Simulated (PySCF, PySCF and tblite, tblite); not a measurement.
# Ge5H10S5: conformers and averaged spectra, part 4 of 4

PySCF and tblite. Atoms count from 0. Earlier steps stand in the parts before.

### Step 14. Shieldings, conformer 5: mPW1PW91/6-31G*

The job: settings as JSON, then the geometry in Å.

```
{"job": {"xc": "mPW1PW91", "basis": "6-31G*", "kind": "nmr", "pop": false}, "charge": 0, "multiplicity": 1}
S      2.165141    -1.216157     1.522992
Ge     0.765169    -2.570219     0.467336
S     -0.395230    -1.610389    -1.178504
Ge    -2.376238    -1.235352    -0.231190
S     -3.236138     0.668672    -0.974853
Ge    -2.368660     2.125515     0.468355
S     -0.290619     1.668641     1.088935
Ge     0.821007     2.119084    -0.793064
S      2.991501     1.881086    -0.436656
Ge     3.240907    -0.314873    -0.211849
H     -0.142111    -3.146818     1.539507
H      1.524300    -3.688162    -0.226395
H     -3.334445    -2.311091    -0.700137
H     -2.267524    -1.279666     1.287627
H     -3.150468     2.106921     1.770287
H     -2.511539     3.479333    -0.202401
H      0.336006     1.259255    -1.950691
H      0.636980     3.582579    -1.155432
H      4.724838    -0.474314     0.038751
H      2.861975    -1.033367    -1.501708
```

Log:

```text
coarse grid: 93384 points
cycle   1  E = -12381.4932500825  dE = -1.888e+00  |g| = 9.582e-01  |ddm| = 4.806e+00
cycle   2  E = -12381.3850009949  dE =  1.082e-01  |g| = 1.236e+00  |ddm| = 2.254e+00
cycle   3  E = -12381.6529467968  dE = -2.679e-01  |g| = 4.537e-02  |ddm| = 1.334e+00
cycle   4  E = -12381.6533576586  dE = -4.109e-04  |g| = 3.271e-02  |ddm| = 1.273e-01
cycle   5  E = -12381.6537146390  dE = -3.570e-04  |g| = 4.766e-03  |ddm| = 5.404e-02
cycle   6  E = -12381.6537198170  dE = -5.178e-06  |g| = 1.437e-03  |ddm| = 7.861e-03
final grid: 177640 points
cycle   7  E = -12381.6536792179  dE =  2.609e-07  |g| = 1.800e-03  |ddm| = 5.451e-03
cycle   8  E = -12381.6536783904  dE =  8.275e-07  |g| = 2.452e-03  |ddm| = 6.138e-03
cycle   9  E = -12381.6536801772  dE = -1.787e-06  |g| = 1.854e-04  |ddm| = 3.573e-03
cycle  10  E = -12381.6536801833  dE = -6.028e-09  |g| = 2.457e-05  |ddm| = 2.223e-04
cycle  11  E = -12381.6536801835  dE = -1.819e-10  |g| = 6.518e-06  |ddm| = 4.337e-05
converged SCF energy = -12381.6536801835

GIAO shielding tensors (ppm)
atom      isotropic    diamagn.    paramagn.     s11        s22        s33       span
  0 S      693.957    1059.820    -365.862    615.034    678.038    788.800    173.766
  1 Ge    1519.799    2762.595   -1242.796   1359.532   1582.756   1617.110    257.578
  2 S      729.084    1062.654    -333.570    637.404    728.190    821.658    184.255
  3 Ge    1513.462    2763.499   -1250.037   1338.185   1566.904   1635.297    297.112
  4 S      730.401    1059.000    -328.599    629.863    736.913    824.427    194.564
  5 Ge    1529.691    2762.476   -1232.786   1378.901   1569.465   1640.706    261.805
  6 S      737.491    1062.408    -324.917    650.768    736.521    825.183    174.415
  7 Ge    1514.495    2764.335   -1249.840   1377.183   1542.784   1623.516    246.333
  8 S      730.654    1058.035    -327.381    652.118    725.638    814.206    162.088
  9 Ge    1517.846    2762.066   -1244.220   1328.585   1595.070   1629.883    301.298
 10 H       26.596      30.294      -3.699     19.282     22.636     37.869     18.587
 11 H       26.464      28.823      -2.359     18.026     21.620     39.745     21.719
 12 H       26.446      28.368      -1.922     17.520     21.883     39.934     22.414
 13 H       26.371      33.304      -6.933     21.114     23.061     34.938     13.824
 14 H       26.385      29.221      -2.836     18.904     20.983     39.267     20.364
 15 H       26.497      28.662      -2.165     19.007     21.340     39.143     20.136
 16 H       25.717      34.082      -8.366     20.227     22.659     34.264     14.037
 17 H       26.459      29.324      -2.865     17.655     22.352     39.371     21.716
 18 H       26.388      27.228      -0.841     17.534     21.336     40.293     22.759
 19 H       26.201      31.794      -5.593     20.009     23.409     35.186     15.177
```

Wall time 2.6 min (1 thread of Intel Xeon 6975P-C, shared host); peak memory 2.1 GiB.

Key values: HOMO -7.20 eV, LUMO -1.05 eV; dipole 1.48 D.

### Step 15. Single-point energy, conformer 5: B3LYP/def2-SVP

Changed since step 14:

```diff
@@ -1,2 +1,2 @@
-{"job": {"xc": "mPW1PW91", "basis": "6-31G*", "kind": "nmr", "pop": false}, "charge": 0, "multiplicity": 1}
+{"job": {"xc": "B3LYP", "basis": "def2-SVP", "kind": "sp"}, "charge": 0, "multiplicity": 1}
 S      2.165141    -1.216157     1.522992
```

Log:

```text
coarse grid: 93384 points
cycle   1  E = -12380.4067489356  dE = -1.983e+00  |g| = 1.074e+00  |ddm| = 4.892e+00
cycle   2  E = -12380.2252384331  dE =  1.815e-01  |g| = 1.434e+00  |ddm| = 2.480e+00
cycle   3  E = -12380.5920105668  dE = -3.668e-01  |g| = 8.215e-02  |ddm| = 1.585e+00
cycle   4  E = -12380.5940106667  dE = -2.000e-03  |g| = 3.702e-02  |ddm| = 1.768e-01
cycle   5  E = -12380.5944373100  dE = -4.266e-04  |g| = 8.773e-03  |ddm| = 6.224e-02
cycle   6  E = -12380.5944594534  dE = -2.214e-05  |g| = 1.822e-03  |ddm| = 1.493e-02
cycle   7  E = -12380.5944603203  dE = -8.669e-07  |g| = 6.366e-04  |ddm| = 3.149e-03
final grid: 177640 points
cycle   8  E = -12380.5944489767  dE = -6.461e-09  |g| = 9.370e-04  |ddm| = 3.442e-03
cycle   9  E = -12380.5944486339  dE =  3.428e-07  |g| = 1.443e-03  |ddm| = 3.143e-03
cycle  10  E = -12380.5944492173  dE = -5.835e-07  |g| = 7.895e-05  |ddm| = 1.965e-03
cycle  11  E = -12380.5944492193  dE = -1.939e-09  |g| = 1.393e-05  |ddm| = 1.388e-04
cycle  12  E = -12380.5944492193  dE = -4.366e-11  |g| = 5.158e-06  |ddm| = 2.825e-05
converged SCF energy = -12380.5944492193
```

Wall time 86 s (1 thread of Intel Xeon 6975P-C, shared host); peak memory 1.8 GiB.

In short: HOMO -6.90 eV, LUMO -1.09 eV; dipole 1.21 D.

### Step 16. Shieldings, conformer 6: mPW1PW91/6-31G*

The job: settings as JSON, then the geometry in Å.

```
{"job": {"xc": "mPW1PW91", "basis": "6-31G*", "kind": "nmr", "pop": false}, "charge": 0, "multiplicity": 1}
S     -0.100589     1.571372     1.720555
Ge     0.497373     2.568559    -0.181054
S      1.201868     1.145642    -1.730800
Ge     3.067728     0.415416    -0.763665
S      3.052352    -1.656373     0.063467
Ge     0.944131    -2.252695     0.375187
S     -0.202280    -2.422996    -1.531883
Ge    -2.218353    -1.756221    -0.900212
S     -2.579446     0.437684    -0.869571
Ge    -2.190713     0.966886     1.250865
H      1.617630     3.501644     0.242099
H     -0.642798     3.337865    -0.814952
H      4.136056     0.404564    -1.838652
H      3.487851     1.373994     0.346959
H      0.223439    -1.339051     1.367124
H      1.062701    -3.624893     1.008055
H     -3.160964    -2.287996    -1.954491
H     -2.581983    -2.322331     0.471700
H     -2.499620    -0.182709     2.202020
H     -3.119532     2.132316     1.534211
```

Log:

```text
coarse grid: 93384 points
cycle   1  E = -12381.4904757806  dE = -1.894e+00  |g| = 9.595e-01  |ddm| = 4.807e+00
cycle   2  E = -12381.3744142692  dE =  1.161e-01  |g| = 1.247e+00  |ddm| = 2.276e+00
cycle   3  E = -12381.6503357185  dE = -2.759e-01  |g| = 5.720e-02  |ddm| = 1.373e+00
cycle   4  E = -12381.6511717069  dE = -8.360e-04  |g| = 3.388e-02  |ddm| = 1.538e-01
cycle   5  E = -12381.6515792305  dE = -4.075e-04  |g| = 7.351e-03  |ddm| = 6.327e-02
cycle   6  E = -12381.6515966640  dE = -1.743e-05  |g| = 1.873e-03  |ddm| = 1.310e-02
cycle   7  E = -12381.6515977826  dE = -1.119e-06  |g| = 5.875e-04  |ddm| = 3.670e-03
final grid: 177640 points
cycle   8  E = -12381.6514866250  dE =  1.388e-08  |g| = 8.064e-04  |ddm| = 3.591e-03
cycle   9  E = -12381.6514863489  dE =  2.761e-07  |g| = 1.196e-03  |ddm| = 3.186e-03
cycle  10  E = -12381.6514868471  dE = -4.982e-07  |g| = 8.267e-05  |ddm| = 1.937e-03
cycle  11  E = -12381.6514868493  dE = -2.201e-09  |g| = 1.151e-05  |ddm| = 1.326e-04
cycle  12  E = -12381.6514868493  dE = -5.093e-11  |g| = 4.269e-06  |ddm| = 2.576e-05
converged SCF energy = -12381.6514868493

GIAO shielding tensors (ppm)
atom      isotropic    diamagn.    paramagn.     s11        s22        s33       span
  0 S      700.719    1061.802    -361.083    617.913    696.064    788.179    170.266
  1 Ge    1519.280    2763.860   -1244.580   1360.012   1562.149   1635.679    275.667
  2 S      702.731    1061.122    -358.391    612.758    719.392    776.044    163.286
  3 Ge    1515.826    2761.267   -1245.441   1357.410   1567.040   1623.028    265.618
  4 S      733.591    1057.832    -324.241    636.424    734.551    829.799    193.375
  5 Ge    1511.525    2763.778   -1252.253   1342.969   1564.004   1627.602    284.633
  6 S      716.945    1059.432    -342.487    657.337    698.050    795.446    138.109
  7 Ge    1506.594    2762.380   -1255.786   1313.465   1577.030   1629.287    315.822
  8 S      712.368    1060.384    -348.016    649.544    713.564    773.995    124.451
  9 Ge    1504.784    2763.350   -1258.565   1365.240   1537.514   1611.599    246.359
 10 H       26.605      29.628      -3.023     18.657     21.667     39.492     20.835
 11 H       26.428      30.455      -4.027     19.522     22.043     37.718     18.196
 12 H       26.232      27.762      -1.530     17.725     21.051     39.920     22.195
 13 H       26.290      30.386      -4.096     19.334     22.851     36.685     17.351
 14 H       25.986      36.153     -10.167     20.466     21.087     36.405     15.939
 15 H       26.482      28.820      -2.338     18.029     21.553     39.864     21.835
 16 H       26.380      28.062      -1.682     17.579     21.411     40.150     22.571
 17 H       26.492      30.856      -4.364     20.279     22.474     36.724     16.445
 18 H       26.598      31.367      -4.769     20.472     21.562     37.760     17.288
 19 H       26.291      28.653      -2.362     18.024     21.099     39.749     21.724
```

Run time: 2.7 min. Hardware: 1 thread of Intel Xeon 6975P-C, shared host; peak memory 2.1 GiB.

Key values: HOMO -7.12 eV, LUMO -1.02 eV; dipole 2.31 D.

### Step 17. Single-point energy, conformer 6: B3LYP/def2-SVP

Changed since step 16:

```diff
@@ -1,2 +1,2 @@
-{"job": {"xc": "mPW1PW91", "basis": "6-31G*", "kind": "nmr", "pop": false}, "charge": 0, "multiplicity": 1}
+{"job": {"xc": "B3LYP", "basis": "def2-SVP", "kind": "sp"}, "charge": 0, "multiplicity": 1}
 S     -0.100589     1.571372     1.720555
```

Log:

```text
coarse grid: 93384 points
cycle   1  E = -12380.4045156907  dE = -1.989e+00  |g| = 1.075e+00  |ddm| = 4.884e+00
cycle   2  E = -12380.2120940565  dE =  1.924e-01  |g| = 1.446e+00  |ddm| = 2.496e+00
cycle   3  E = -12380.5893839546  dE = -3.773e-01  |g| = 9.748e-02  |ddm| = 1.620e+00
cycle   4  E = -12380.5923814911  dE = -2.998e-03  |g| = 3.780e-02  |ddm| = 2.051e-01
cycle   5  E = -12380.5928346166  dE = -4.531e-04  |g| = 1.187e-02  |ddm| = 7.126e-02
cycle   6  E = -12380.5928809115  dE = -4.629e-05  |g| = 2.260e-03  |ddm| = 2.068e-02
cycle   7  E = -12380.5928823442  dE = -1.433e-06  |g| = 8.607e-04  |ddm| = 4.399e-03
final grid: 177640 points
cycle   8  E = -12380.5928108771  dE =  1.780e-07  |g| = 1.308e-03  |ddm| = 4.909e-03
cycle   9  E = -12380.5928099341  dE =  9.429e-07  |g| = 2.114e-03  |ddm| = 5.254e-03
cycle  10  E = -12380.5928114480  dE = -1.514e-06  |g| = 1.525e-04  |ddm| = 3.308e-03
cycle  11  E = -12380.5928114555  dE = -7.487e-09  |g| = 1.813e-05  |ddm| = 2.545e-04
cycle  12  E = -12380.5928114556  dE = -9.823e-11  |g| = 5.190e-06  |ddm| = 3.112e-05
converged SCF energy = -12380.5928114556
```

Run time: 78 s. Hardware: 1 thread of Intel Xeon 6975P-C, shared host; peak memory 1.8 GiB.

Key values: HOMO -6.81 eV, LUMO -1.05 eV; dipole 1.94 D.

### Step 18. Shieldings, conformer 7: mPW1PW91/6-31G*

The job: settings as JSON, then the geometry in Å.

```
{"job": {"xc": "mPW1PW91", "basis": "6-31G*", "kind": "nmr", "pop": false}, "charge": 0, "multiplicity": 1}
S     -0.863220     2.594523     0.661988
Ge    -1.723574     1.865273    -1.253793
S     -1.023522    -0.165615    -1.817400
Ge    -2.046333    -1.393957    -0.265384
S     -1.336329    -3.484745    -0.381819
Ge     0.652483    -3.378298     0.608200
S      2.238270    -2.227246    -0.443683
Ge     2.013334    -0.266085     0.562187
S      2.344607     1.363939    -0.906381
Ge     1.236606     3.027266     0.063930
H     -1.340096     2.755934    -2.418728
H     -3.222168     1.901707    -1.019830
H     -1.836288    -0.810966     1.133267
H     -3.538708    -1.450061    -0.533219
H      1.119234    -4.814143     0.652496
H      0.475501    -2.851109     2.030657
H      0.644436    -0.138453     1.245631
H      3.043936    -0.149689     1.678421
H      1.282324     4.144636    -0.961971
H      1.874360     3.487766     1.362398
```

Log:

```text
coarse grid: 93384 points
cycle   1  E = -12381.4886596175  dE = -1.873e+00  |g| = 9.640e-01  |ddm| = 4.815e+00
cycle   2  E = -12381.3528268578  dE =  1.358e-01  |g| = 1.275e+00  |ddm| = 2.340e+00
cycle   3  E = -12381.6500428530  dE = -2.972e-01  |g| = 7.856e-02  |ddm| = 1.455e+00
cycle   4  E = -12381.6518341572  dE = -1.791e-03  |g| = 3.875e-02  |ddm| = 1.916e-01
cycle   5  E = -12381.6523616258  dE = -5.275e-04  |g| = 9.459e-03  |ddm| = 7.152e-02
cycle   6  E = -12381.6523918226  dE = -3.020e-05  |g| = 1.937e-03  |ddm| = 1.681e-02
cycle   7  E = -12381.6523929982  dE = -1.176e-06  |g| = 4.533e-04  |ddm| = 3.516e-03
final grid: 177640 points
cycle   8  E = -12381.6523224871  dE = -8.360e-08  |g| = 5.135e-04  |ddm| = 3.213e-03
cycle   9  E = -12381.6523224235  dE =  6.360e-08  |g| = 6.631e-04  |ddm| = 1.943e-03
cycle  10  E = -12381.6523225799  dE = -1.563e-07  |g| = 7.661e-05  |ddm| = 1.125e-03
cycle  11  E = -12381.6523225818  dE = -1.928e-09  |g| = 1.175e-05  |ddm| = 1.291e-04
cycle  12  E = -12381.6523225819  dE = -6.548e-11  |g| = 4.467e-06  |ddm| = 2.658e-05
converged SCF energy = -12381.6523225819

GIAO shielding tensors (ppm)
atom      isotropic    diamagn.    paramagn.     s11        s22        s33       span
  0 S      752.354    1060.742    -308.388    647.498    787.453    822.111    174.613
  1 Ge    1530.391    2763.998   -1233.607   1351.628   1598.648   1640.898    289.270
  2 S      728.078    1062.034    -333.955    648.846    703.433    831.955    183.109
  3 Ge    1510.656    2764.988   -1254.333   1365.725   1537.631   1628.610    262.885
  4 S      702.100    1057.790    -355.690    630.032    684.664    791.604    161.571
  5 Ge    1509.940    2762.017   -1252.077   1329.696   1585.369   1614.756    285.060
  6 S      740.229    1058.802    -318.573    662.161    745.817    812.710    150.548
  7 Ge    1509.974    2765.396   -1255.422   1367.127   1524.389   1638.406    271.278
  8 S      733.169    1059.836    -326.667    689.403    713.795    796.308    106.905
  9 Ge    1529.547    2761.956   -1232.410   1364.534   1584.224   1639.881    275.347
 10 H       26.498      29.920      -3.422     19.363     21.430     38.702     19.338
 11 H       26.635      29.689      -3.053     18.858     21.858     39.190     20.333
 12 H       26.252      34.783      -8.532     20.292     23.825     34.638     14.346
 13 H       26.431      29.209      -2.779     17.578     22.137     39.577     21.999
 14 H       26.461      27.022      -0.561     17.676     21.263     40.445     22.769
 15 H       26.329      31.349      -5.020     20.439     22.427     36.121     15.682
 16 H       26.467      37.962     -11.496     20.341     25.447     33.612     13.271
 17 H       26.431      29.838      -3.408     17.355     22.507     39.429     22.074
 18 H       26.443      28.372      -1.928     18.873     21.087     39.370     20.497
 19 H       26.498      28.937      -2.438     18.889     21.034     39.572     20.683
```

It took 2.5 min on 1 thread of Intel Xeon 6975P-C, shared host; peak memory 2.2 GiB.

Key values: HOMO -7.14 eV, LUMO -1.06 eV; dipole 2.74 D.

### Step 19. Single-point energy, conformer 7: B3LYP/def2-SVP

Changed since step 18:

```diff
@@ -1,2 +1,2 @@
-{"job": {"xc": "mPW1PW91", "basis": "6-31G*", "kind": "nmr", "pop": false}, "charge": 0, "multiplicity": 1}
+{"job": {"xc": "B3LYP", "basis": "def2-SVP", "kind": "sp"}, "charge": 0, "multiplicity": 1}
 S     -0.863220     2.594523     0.661988
```

Log:

```text
coarse grid: 93384 points
cycle   1  E = -12380.4008835959  dE = -1.969e+00  |g| = 1.080e+00  |ddm| = 4.895e+00
cycle   2  E = -12380.1836053750  dE =  2.173e-01  |g| = 1.479e+00  |ddm| = 2.562e+00
cycle   3  E = -12380.5865814982  dE = -4.030e-01  |g| = 1.235e-01  |ddm| = 1.703e+00
cycle   4  E = -12380.5915483841  dE = -4.967e-03  |g| = 4.335e-02  |ddm| = 2.504e-01
cycle   5  E = -12380.5921242553  dE = -5.759e-04  |g| = 1.575e-02  |ddm| = 8.374e-02
cycle   6  E = -12380.5922077532  dE = -8.350e-05  |g| = 2.270e-03  |ddm| = 2.641e-02
cycle   7  E = -12380.5922091964  dE = -1.443e-06  |g| = 7.006e-04  |ddm| = 4.176e-03
final grid: 177640 points
cycle   8  E = -12380.5921696337  dE = -1.587e-08  |g| = 9.056e-04  |ddm| = 3.734e-03
cycle   9  E = -12380.5921693587  dE =  2.750e-07  |g| = 1.274e-03  |ddm| = 3.517e-03
cycle  10  E = -12380.5921699051  dE = -5.464e-07  |g| = 1.425e-04  |ddm| = 2.101e-03
cycle  11  E = -12380.5921699113  dE = -6.195e-09  |g| = 1.788e-05  |ddm| = 2.338e-04
cycle  12  E = -12380.5921699114  dE = -1.055e-10  |g| = 5.213e-06  |ddm| = 3.247e-05
converged SCF energy = -12380.5921699114
```

Wall time 89 s (1 thread of Intel Xeon 6975P-C, shared host); peak memory 1.8 GiB.

In short: HOMO -6.84 eV, LUMO -1.11 eV; dipole 2.20 D.

### Step 20. The ensemble: properties at mPW1PW91/6-31G*

The job: settings as JSON, then the geometry in Å.

```
{"job": {"study": "conf", "smiles": "[S]1[GeH2][S][GeH2][S][GeH2][S][GeH2][S][GeH2]1", "search": {"seed": 6220, "n_embed": 60, "ff_keep": 14, "window": 3.0, "nmax": 7, "temps": [180, 230, 298.15, 330, 400], "t_ref": 298.15, "order": 0.002}, "level": {"nmr": {"xc": "mPW1PW91", "basis": "6-31G*"}, "sp": {"xc": "B3LYP", "basis": "def2-SVP"}}, "kind": "conf"}, "charge": 0, "multiplicity": 1}
S     -0.750416     1.570053     1.573335
Ge     0.969596     2.567575     0.592220
S      1.790335     1.460781    -1.150602
Ge     2.922385    -0.142025    -0.111972
S      1.722385    -1.631317     1.015766
Ge     0.667599    -2.646351    -0.655734
S     -1.017527    -1.482934    -1.505905
Ge    -2.443379    -1.568777     0.212284
S     -3.796550     0.185619     0.145390
Ge    -2.288439     1.800534    -0.031100
H      2.010132     2.730158     1.685595
H      0.580910     3.918624     0.021125
H      3.712539    -0.810647    -1.223413
H      3.855772     0.442722     0.933805
H      0.194195    -3.955495    -0.051755
H      1.600832    -2.904797    -1.824889
H     -3.344289    -2.782932     0.078546
H     -1.696445    -1.655576     1.534969
H     -3.054419     3.095895     0.166919
H     -1.640365     1.819569    -1.407620
```

Log:

```text
conformer  sym    E(xTB)   E(DFT)   G(298.15 K)  weight  dipole/D
    1     C2      0.000    0.000    0.000   0.5786    1.494
    2     Cs      0.071    2.125    2.330   0.0113    2.053
    3     Cs      0.647    0.720    0.554   0.2270    1.095
    4     C1      1.474    2.455    1.922   0.0226    1.230
    5     C1      1.790    1.620    0.894   0.1279    1.210
    6     C1      2.031    2.370    1.831   0.0263    1.935
    7     C1      2.178    3.107    2.678   0.0063    2.203

mean shielding (ppm) by class
class atoms           180 K      230 K   298.15 K      330 K      400 K
  0 S  0,2,4        729.594    728.331     727.18    726.839    726.388
  1 Ge 1,3,5       1517.311   1517.166   1517.188   1517.251   1517.436
  2 H  10,11,12      26.407     26.402     26.396     26.394     26.391
```

The search (ETKDG, UFF, GFN2-xTB) embedded 60 structures, kept 14 distinct ones after the force field and 13 after xTB; 7 were carried on (window 3.0 kcal/mol at the search's own energies). Energies: B3LYP/def2-SVP with D3(BJ).

Conformer by conformer (298 K):

```tsv
no.	group	mirror pair	ΔE xTB	ΔE DFT	ΔG	weight (%)	μ (D)	A, B, C (GHz)
1	C2	yes	0.00	0.00	0.00	57.9	1.49	0.24, 0.20, 0.12
2	Cs	no	0.07	2.12	2.33	1.1	2.05	0.26, 0.18, 0.12
3	Cs	no	0.65	0.72	0.55	22.7	1.09	0.24, 0.19, 0.12
4	C1	yes	1.47	2.46	1.92	2.3	1.23	0.24, 0.19, 0.13
5	C1	yes	1.79	1.62	0.89	12.8	1.21	0.26, 0.17, 0.12
6	C1	yes	2.03	2.37	1.83	2.6	1.94	0.24, 0.19, 0.13
7	C1	yes	2.18	3.11	2.68	0.6	2.20	0.29, 0.16, 0.12
```

Energies in kcal/mol. ΔG holds xTB vibrations and rotation, symmetry numbers and mirror pairs.

Weights (%) by temperature:

```tsv
no.	180 K	230 K	298 K	330 K	400 K
1	81.2	70.6	57.9	52.9	44.1
3	14.8	19.6	22.7	23.2	23.2
5	3.3	7.3	12.8	15.0	18.6
6	0.3	1.0	2.6	3.5	5.4
4	0.2	0.8	2.3	3.1	4.9
2	0.1	0.5	1.1	1.5	2.2
```

How the weights hang on the way they are made:

```tsv
scheme	1	3	5	6	4	2	mean μ (D)
DFT free energy	58	23	13	3	2	1	1.38
DFT energy, symmetry counted	65	19	8	2	2	2	1.41
DFT energy alone	70	21	5	1	1	2	1.41
xTB energy, symmetry counted	38	13	4	2	6	34	1.63
xTB free energy	39	17	6	3	8	24	1.55
lowest conformer only	100	0	0	0	0	0	1.49
equal weights	14	14	14	14	14	14	1.60
conformers found from three starts alone	0	0	0	100	0	0	1.94
```

Shifts against references run at the same level (1H TMS 32.45 ppm of shielding), by class of atoms, at 298 K:

```tsv
atoms	environment	no. 1	no. 3	no. 5	average
H10, H11, H12 and 7 more	hydrogen on a germanium bonded to 2 S, in a 10-membered ring	6.03	6.08	6.10	6.05
S0, S2, S4 and 2 more	sulfur bonded to 2 Ge, in a 10-membered ring	733 (σ)	715 (σ)	724 (σ)	727 (σ)
Ge1, Ge3, Ge5 and 2 more	germanium bonded to 2 S, 2 H, in a 10-membered ring	1518 (σ)	1513 (σ)	1519 (σ)	1517 (σ)
```

### Step 21. What came out

This closing draws on all 4 parts.

| quantity | value |
| --- | --- |
| conformers | 7; the first in weight is no. 1 (C2), 58 % at 298 K |
| root-mean-square dipole | 1.40 D |
| averaged 1H shifts (mPW1PW91/6-31G*) | 6.05 ppm |

Conformer 1 leads with 58 % at 298 K, and its share goes from 81 % at 180 K to 44 % at 400 K. Among conformers over 5 %, H10, H11, H12 and 7 more differ by 0.06 ppm, while the average moves by 0.02 ppm from 180 to 400 K. Spin-orbit coupling is left out, which matters at and beside the heavy atoms.
